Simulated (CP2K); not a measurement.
**MNDOD run of SiNH2Cl2 (SMILES N[Si](Cl)Cl)**

Aim: the energy change on altering one bond length of SiNH2Cl2 at MNDOD, from 2 runs. 

The calculation is run with CP2K 2026.2.

1 further run of the same task is left out (set aside as unsound or not needed).

## (1) The system as given

The species is SiNH2Cl2 (6 atoms), meant as a doublet with charge 0. SMILES: `N[Si](Cl)Cl`. The coordinates come from a PBE0-D4/def2-TZVP relaxation. This is one conformer, not always the lowest.

Bond lengths: N1–Si2 1.704 Å, Si2–Cl3 2.059 Å, Si2–Cl4 2.060 Å, N1–H5 1.008 Å, N1–H6 1.008 Å. Angles: N1–Si2–Cl3 107.0°, N1–Si2–Cl4 107.0°, Cl3–Si2–Cl4 111.6°, Si2–N1–H5 120.2°, Si2–N1–H6 120.2°, H5–N1–H6 112.6°.

## (2) Energy and gradient at MNDOD

The input, mol.inp:

```
&GLOBAL
  PROJECT mol
  RUN_TYPE ENERGY_FORCE
  PRINT_LEVEL MEDIUM
&END GLOBAL
&FORCE_EVAL
  METHOD Quickstep
  &DFT
    CHARGE 0
    MULTIPLICITY 2
    UNRESTRICTED_KOHN_SHAM T
    # Quickstep
    &QS
      METHOD MNDOD
      EPS_DEFAULT 1.0E-10
      &SE
        &COULOMB
          CUTOFF [angstrom] 50
          RC_RANGE [angstrom] 0
        &END COULOMB
        &EXCHANGE
          CUTOFF [angstrom] 50
          RC_RANGE [angstrom] 0
        &END EXCHANGE
      &END SE
    &END QS
    &POISSON
      PERIODIC NONE
      POISSON_SOLVER ANALYTIC
    &END POISSON
    &SCF
      SCF_GUESS ATOMIC
      EPS_SCF 1.0E-06
      MAX_SCF 80
      ADDED_MOS 2
      &DIAGONALIZATION
        ALGORITHM STANDARD
      &END DIAGONALIZATION
      &MIXING
        METHOD DIRECT_P_MIXING
        ALPHA 0.4
      &END MIXING
    &END SCF
    # extra output
    &PRINT
      &MOMENTS
        PERIODIC F
        REFERENCE COM
        MAX_MOMENT 1
      &END MOMENTS
      &MO ON
        ENERGIES T
        OCCUPATION_NUMBERS T
        NDIGITS 6
        &EACH
          QS_SCF 0
        &END EACH
        ADD_LAST NUMERIC
      &END MO
      &HIRSHFELD OFF
      &END HIRSHFELD
    &END PRINT
  &END DFT
  &SUBSYS
    &CELL
      ABC [angstrom] 13.9 15.4 14.8
      PERIODIC NONE
    &END CELL
    &COORD
      SCALED T
      N    0.47201079   0.56688312   0.48527365
      Si   0.45077338   0.46320130   0.52019257
      Cl   0.56874460   0.42471429   0.59424662
      Cl   0.43390288   0.38864286   0.40575338
      H    0.49757194   0.61135714   0.52911149
      H    0.43125540   0.59351948   0.43621959
    &END COORD
  &END SUBSYS
  # extra output
  &PRINT
    &FORCES ON
    &END FORCES
  &END PRINT
&END FORCE_EVAL
```

Started as:

```
OMP_NUM_THREADS=1 cp2k.psmp mol.inp > mol.out
```

Output, shortened:

```text
CP2K| version string:                                       CP2K version 2026.2
[...]
 GLOBAL| Method name                                                        CP2K
[...]
 GLOBAL| Run type                                                   ENERGY_FORCE
[...]
                             - Atoms:                                          6
[...]
                             - Spherical basis functions:                     33
[...]
 Number of electrons:                                                         13
[...]
     1 P_Mix/Diag. 0.40E+00    0.0     0.42534089       -27.3955679533 -2.74E+01
[...]
    17 DIIS/Diag.  0.25E-06    0.0     0.00000065       -31.3920094183 -1.17E-11
  *** SCF run converged in    17 steps ***
  Core-core repulsion energy [eV]:                           1280.43231459812773
  Core Hamiltonian energy [eV]:                             -1420.72420797874997
  Two-electron integral energy [eV]:                        -1427.85624985898335
  Electronic energy [eV]:                                   -2134.65233290824153
  Total energy [eV]:                                         -854.22001831011380
  Atomic reference energy [eV]:                               851.42094122166475
  Heat of formation [kcal/mol]:                               -64.54825619749850
[...]
 SE_DIPOLE| Moment [Debye]          1.38336559      -2.42483004      -0.44657842
 SE_DIPOLE| Derivative [a.u.]       0.00000000       0.00000000       0.00000000
 ENERGY| Total FORCE_EVAL ( QS ) energy [hartree]            -31.392009418306728
 FORCES| Atomic forces [hartree/bohr]
 FORCES|   Atom     x               y               z               |f|
 FORCES|      1 -3.78766922E-03  2.95443028E-02 -3.33475712E-03   2.99722016E-02
 FORCES|      2  5.94899315E-03 -2.99843140E-02  1.92918816E-03   3.06295833E-02
 FORCES|      3 -1.16137435E-03 -3.93599733E-03  4.52863476E-03   6.11141539E-03
 FORCES|      4 -3.82536823E-03 -4.72053764E-03  5.90490639E-04   6.10455542E-03
 FORCES|      5 -1.00986521E-03  3.81798778E-03 -5.47494755E-03   6.75069693E-03
 FORCES|      6  3.83528388E-03  5.27855847E-03  1.76139111E-03   6.75833415E-03
 FORCES| Sum    -3.74700271E-16 -1.38777878E-16 -8.88178420E-16
 FORCES| Total atomic force                                       9.73920170E-16
[...]
```

Wall time 0.3 s (1 thread of Arm Neoverse V1, shared host).

## (3) The distorted shape at the same level

The input, qs.inp:

```
&GLOBAL
  PROJECT qs
  RUN_TYPE ENERGY_FORCE
  PRINT_LEVEL MEDIUM
&END GLOBAL

&FORCE_EVAL
  METHOD QS
  &DFT
    CHARGE 0
    MULTIPLICITY 2
    LSD T
    &QS
      METHOD MNDOD
      EPS_DEFAULT 1.0E-10
      &SE
        &COULOMB
          CUTOFF [angstrom] 50
          RC_RANGE [angstrom] 0
        &END COULOMB
        &EXCHANGE
          CUTOFF [angstrom] 50
          RC_RANGE [angstrom] 0
        &END EXCHANGE
      &END SE
    &END QS
    &POISSON
      PERIODIC NONE
      POISSON_SOLVER ANALYTIC
    &END POISSON
    &SCF
      SCF_GUESS ATOMIC
      EPS_SCF 1.0E-06
      MAX_SCF 80
      ADDED_MOS 2
      &DIAGONALIZATION
        ALGORITHM STANDARD
      &END DIAGONALIZATION
      &MIXING
        METHOD DIRECT_P_MIXING
        ALPHA 0.4
      &END MIXING
    &END SCF
    &PRINT
      &MOMENTS
        PERIODIC F
        REFERENCE COM
        MAX_MOMENT 1
      &END MOMENTS
      &MO ON
        ENERGIES T
        OCCUPATION_NUMBERS T
        NDIGITS 6
        &EACH
          QS_SCF 0
        &END EACH
        ADD_LAST NUMERIC
      &END MO
      &HIRSHFELD OFF
      &END HIRSHFELD
    &END PRINT
  &END DFT
  &SUBSYS
    &CELL
      ABC [angstrom] 14.1 15.4 14.9
      PERIODIC NONE
    &END CELL
    &COORD
      SCALED T
      N    0.46659365   0.56688312   0.48169510
      Si   0.44565748   0.46320130   0.51637966
      Cl   0.57358365   0.42086610   0.59729148
      Cl   0.42902628   0.38864286   0.40270852
      H    0.49179223   0.61135714   0.52523872
      H    0.42641635   0.59351948   0.43297027
    &END COORD
  &END SUBSYS
  &PRINT
    &FORCES ON
    &END FORCES
  &END PRINT
&END FORCE_EVAL
```

Started as:

```
OMP_NUM_THREADS=1 cp2k.psmp -i qs.inp > qs.out 2>&1
```

Output, shortened:

```text
CP2K| version string:                                       CP2K version 2026.2
[...]
 GLOBAL| Method name                                                        CP2K
[...]
 GLOBAL| Run type                                                   ENERGY_FORCE
[...]
                             - Atoms:                                          6
[...]
                             - Spherical basis functions:                     33
[...]
 Number of electrons:                                                         13
[...]
     1 P_Mix/Diag. 0.40E+00    0.0     0.43357407       -27.4936040189 -2.75E+01
[...]
    17 DIIS/Diag.  0.22E-06    0.0     0.00000059       -31.3803833365 -1.21E-11
  *** SCF run converged in    17 steps ***
  Core-core repulsion energy [eV]:                           1247.35853252460583
  Core Hamiltonian energy [eV]:                             -1422.82261731620133
  Two-electron integral energy [eV]:                        -1356.87914348697859
  Electronic energy [eV]:                                   -2101.26218905969063
  Total energy [eV]:                                         -853.90365653508479
  Atomic reference energy [eV]:                               851.42094122166475
  Heat of formation [kcal/mol]:                               -57.25277977423843
[...]
 SE_DIPOLE| Moment [Debye]          2.72865630      -2.88673167       0.45696523
 SE_DIPOLE| Derivative [a.u.]       0.00000000       0.00000000       0.00000000
 ENERGY| Total FORCE_EVAL ( QS ) energy [hartree]            -31.380383336491452
 FORCES| Atomic forces [hartree/bohr]
 FORCES|   Atom     x               y               z               |f|
 FORCES|      1 -4.61086760E-03  2.34065438E-02  1.75689383E-03   2.39209755E-02
 FORCES|      2  4.68572184E-02 -4.25870093E-02  2.50001329E-02   6.80753915E-02
 FORCES|      3 -4.40902076E-02  1.35780783E-02 -2.65723389E-02   5.32390816E-02
 FORCES|      4 -2.57640296E-03 -3.41156123E-03  4.54888284E-03   6.24251050E-03
 FORCES|      5 -2.04507411E-04  3.68873389E-03 -5.41191025E-03   6.55266004E-03
 FORCES|      6  4.62476712E-03  5.32521457E-03  6.78339523E-04   7.08565633E-03
 FORCES| Sum     3.74700271E-16 -1.38777878E-16 -1.66533454E-16
 FORCES| Total atomic force                                       4.32889112E-16
[...]
```

Wall time 0.3 s (1 thread of Arm Neoverse V1, shared host).

## (4) Summary of results

Level: MNDOD.

| quantity | value |
| --- | --- |
| first shape: total energy | -31.39201 Eh |
| first shape: dipole moment | 2.83 D |
| first shape: HOMO energy (highest over α and β) | -9.05 eV |
| first shape: LUMO energy (lowest over α and β) | -1.09 eV |
| first shape: heat of formation at this unrelaxed shape | -64.5 kcal/mol |
| first shape: largest force on an atom | 1.575 eV/Å |
| distorted shape: total energy | -31.38038 Eh |
| distorted shape: dipole moment | 4.00 D |
| distorted shape: HOMO energy (highest over α and β) | -9.40 eV |
| distorted shape: LUMO energy (lowest over α and β) | -1.53 eV |
| distorted shape: heat of formation at this unrelaxed shape | -57.3 kcal/mol |
| distorted shape: largest force on an atom | 3.501 eV/Å |
| energy change with the Si2–Cl3 bond stretched from 2.059 to 2.265 Å | 0.316 eV |

What this shows: With the Si2–Cl3 bond stretched from 2.059 to 2.265 Å the energy rises by 0.32 eV (30.5 kJ/mol). The first shape isn't relaxed at this level, so the change isn't measured from a minimum. The largest force (first shape) is 1.58 eV/Å: the shape isn't a stationary point for this species at this level.
